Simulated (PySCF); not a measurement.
# CH6AuNO (SMILES C[O][Au-][NH3+]) at 5 levels

Wanted: a comparison of 5 runs (HF/def2-SVP, PBE0/def2-SVP, CAM-B3LYP/def2-TZVP, PBE/def2-TZVP, MP2/def2-TZVP) of CH6AuNO. 

Program for the calculation: PySCF 2.14.0.

**1. Starting point**

The species is CH6AuNO (10 atoms), meant as a singlet with charge 0. As SMILES, `C[O][Au-][NH3+]`. Geometry: a GFN2-xTB relaxation, a rough one for these elements and not checked as a minimum. This is one conformer, not always the lowest.

Bond lengths: C1–O2 1.383 Å, O2–Au3 1.984 Å, Au3–N4 2.103 Å, C1–H5 1.102 Å, C1–H6 1.102 Å, C1–H7 1.098 Å, N4–H8 1.014 Å, N4–H9 1.013 Å, N4–H10 1.014 Å. Some angles: C1–O2–Au3 121.3°, O2–Au3–N4 176.6°, O2–C1–H5 112.9°, O2–C1–H6 112.9°, O2–C1–H7 108.0°, Au3–N4–H8 110.3°, Au3–N4–H9 110.8°, Au3–N4–H10 109.5°, H5–C1–H6 107.4°, H5–C1–H7 107.8°.

**2. Energy and forces at HF/def2-SVP (core potential) (run 1)**

Contents of job.py:

```python
import pyscf.grad
from pyscf import gto

mol = gto.M(
    atom='''
C     -0.740281     3.452019    -2.830488
O      1.311942     2.298361    -1.697541
Au     0.874376    -0.640353     0.589028
N      0.642072    -3.745834     3.057841
H     -1.803101     2.167478    -4.079541
H     -2.090623     4.239827    -1.454069
H     -0.032768     5.020549    -3.990346
H      0.524153    -3.145581     4.873150
H     -0.895522    -4.816005     2.660961
H      2.209732    -4.830461     2.871023
''',
    ecp={'Au': 'def2-svp'},
    verbose=4,
    max_memory=1860,
    unit='bohr',
    basis='def2-svp',
)

myscf = mol.RHF()
myscf.conv_tol = 1e-10
myscf.kernel()
if not myscf.converged:
    myscf = myscf.newton().run(myscf.mo_coeff, myscf.mo_occ)

e_tot = myscf.e_tot
print(f'total energy: {e_tot:.8f} hartree')
grad = myscf.Gradients().kernel()
myscf.analyze()
```

Command:

```
$ OMP_NUM_THREADS=1 python job.py
```

Standard output:

```text
PySCF version 2.14.0

[... 100 lines left out ...]
MO #9   energy= -1.21190590907618  occ= 2
[... 18 lines left out ...]
MO #28  energy= 0.216603925974947  occ= 0
[... 18 lines left out ...]
MO #47  energy= 0.931160829908471  occ= 0
[... 18 lines left out ...]
MO #66  energy= 1.83356604476037   occ= 0
[... 18 lines left out ...]
MO #85  energy= 2.6237114555636    occ= 0
[... 18 lines left out ...]
MO #104 energy= 202.878321461313   occ= 0
[... 117 lines left out ...]
Dipole moment(X, Y, Z, Debye): -1.32314, -6.62118,  5.15041
```

Run time: 25 s. Hardware: 1 thread of Intel Xeon at 2.70GHz, shared host; peak memory 0.23 GiB.

**3. Energy and gradient at PBE0/def2-SVP (core potential) (run 2)**

Contents of mol.xyz:

```xyz
10

C     -0.391740     1.826730    -1.497830
O      0.694250     1.216240    -0.898300
Au     0.462700    -0.338860     0.311700
N      0.339770    -1.982210     1.618140
H     -0.954160     1.146980    -2.158800
H     -1.106310     2.243620    -0.769460
H     -0.017340     2.656760    -2.111600
H      0.277370    -1.664570     2.578760
H     -0.473890    -2.548520     1.408120
H      1.169340    -2.556170     1.519280
```

Contents of input.py:

```python
# C[O][Au-][NH3+]
from pyscf import gto, dft

mol = gto.M(
    atom='mol.xyz',
    ecp={'Au': 'def2-svp'},
    verbose=4,
    spin=0,
    basis='def2-svp',
    max_memory=1860,
)

mf = dft.RKS(mol, xc='pbe0')
mf.conv_tol = 1e-10
mf.grids.level = 5
mf.kernel()
if not mf.converged:
    mf = mf.newton().run(mf.mo_coeff, mf.mo_occ)

e_final = mf.e_tot
print('Final energy', e_final)
grad = mf.nuc_grad_method().kernel()
mf.analyze()
```

Command:

```
$ OMP_NUM_THREADS=1 python input.py
```

Standard output:

```text
PySCF version 2.14.0

[... 114 lines left out ...]
MO #9   energy= -0.934997144449675 occ= 2
[... 18 lines left out ...]
MO #28  energy= 0.0987980876430592 occ= 0
[... 18 lines left out ...]
MO #47  energy= 0.715319127999908  occ= 0
[... 18 lines left out ...]
MO #66  energy= 1.5466987046812    occ= 0
[... 18 lines left out ...]
MO #85  energy= 2.3005713336292    occ= 0
[... 18 lines left out ...]
MO #104 energy= 202.672572365965   occ= 0
[... 117 lines left out ...]
Dipole moment(X, Y, Z, Debye): -1.18961, -5.93041,  4.62245
```

Run time: 73 s. Hardware: 1 thread of Intel Xeon at 2.70GHz, shared host; peak memory 1 GiB.

Runs 3 to 4 aren't shown in full; the table further down has their settings and results.

**4. Energy and forces at MP2/def2-TZVP (core potential) (run 5)**

Contents of input.py:

```python
import pyscf.grad
from pyscf import gto, mp

mol = gto.M(
    atom='''
C   -0.391740   1.826730  -1.497830
O    0.694250   1.216240  -0.898300
Au   0.462700  -0.338860   0.311700
N    0.339770  -1.982210   1.618140
H   -0.954160   1.146980  -2.158800
H   -1.106310   2.243620  -0.769460
H   -0.017340   2.656760  -2.111600
H    0.277370  -1.664570   2.578760
H   -0.473890  -2.548520   1.408120
H    1.169340  -2.556170   1.519280
''',
    basis='def2-tzvp',
    verbose=3,
    ecp={'Au': 'def2-svp'},
    max_memory=1860,
)

mf = mol.RHF()
mf.conv_tol = 1e-10
mf.kernel()
if not mf.converged:
    mf = mf.newton().run(mf.mo_coeff, mf.mo_occ)

pt = mp.MP2(mf, frozen=3).run()
energy = pt.e_tot
print('E(%s) = %.9f' % ('MP2', energy))
grad = pt.Gradients().kernel()
mf.analyze()
```

Command:

```
$ OMP_NUM_THREADS=1 python input.py
```

Standard output:

```text
converged SCF energy = -305.527782825026
[... 35 lines left out ...]
MO #24  energy= 0.0667208896308047 occ= 0
[... 28 lines left out ...]
MO #53  energy= 0.736028788979033  occ= 0
[... 28 lines left out ...]
MO #82  energy= 1.84723237412719   occ= 0
[... 28 lines left out ...]
MO #111 energy= 2.76996679116907   occ= 0
[... 28 lines left out ...]
MO #140 energy= 4.73840059387387   occ= 0
[... 28 lines left out ...]
MO #169 energy= 205.564908473345   occ= 0
[... 11 lines left out ...]
Dipole moment(X, Y, Z, Debye): -1.22139, -6.61993,  5.15884
```

Run time: 3.2 min. Hardware: 1 thread of Intel Xeon at 2.70GHz, shared host; peak memory 1.9 GiB.

**5. All runs side by side**

```csv
run,level,integration grid,frozen core orbitals,energy (Eh),dipole moment (D) of the reference,HOMO energy (eV),LUMO energy (eV),wall time
1,HF/def2-SVP (core potential),–,–,-305.318490,8.49,-8.89,2.61,25 s
2,PBE0/def2-SVP (core potential),5,–,-307.099196,7.61,-5.45,-0.21,73 s
3,CAM-B3LYP/def2-TZVP (core potential),5,–,-307.392663,7.79,-7.02,0.10,5.2 min
4,PBE/def2-TZVP (core potential),5,–,-307.350675,7.19,-4.23,-1.46,2.2 min
5,MP2/def2-TZVP (core potential),–,3,-306.611741,8.48,-8.96,1.82,3.2 min
```

**6. Outcome**

```
                                          quantity          value
                               run 5: total energy  -306.61174 Eh
       run 5: dipole moment (Hartree–Fock density)         8.48 D
        run 5: HOMO energy (Hartree–Fock orbitals)       -8.96 eV
        run 5: LUMO energy (Hartree–Fock orbitals)        1.82 eV
      run 5: HOMO–LUMO gap (Hartree–Fock orbitals)       10.78 eV
run 5: correlation energy (3 core orbitals frozen)    -1084.0 mEh
                   run 5: largest force on an atom     1.869 eV/Å
```

What this shows: Over runs 1, 2, 3, 4 the dipole moment (its size) runs from 7.19 D (PBE/def2-TZVP) to 8.49 D (HF/def2-SVP). The two ends differ in method and basis. Over runs 1, 2, 3, 4 the HOMO–LUMO gap runs from 2.76 eV (PBE/def2-TZVP) to 11.49 eV (HF/def2-SVP). Totals of different functionals can't be ranked against each other. All runs together took 12 min, the longest 5.2 min.
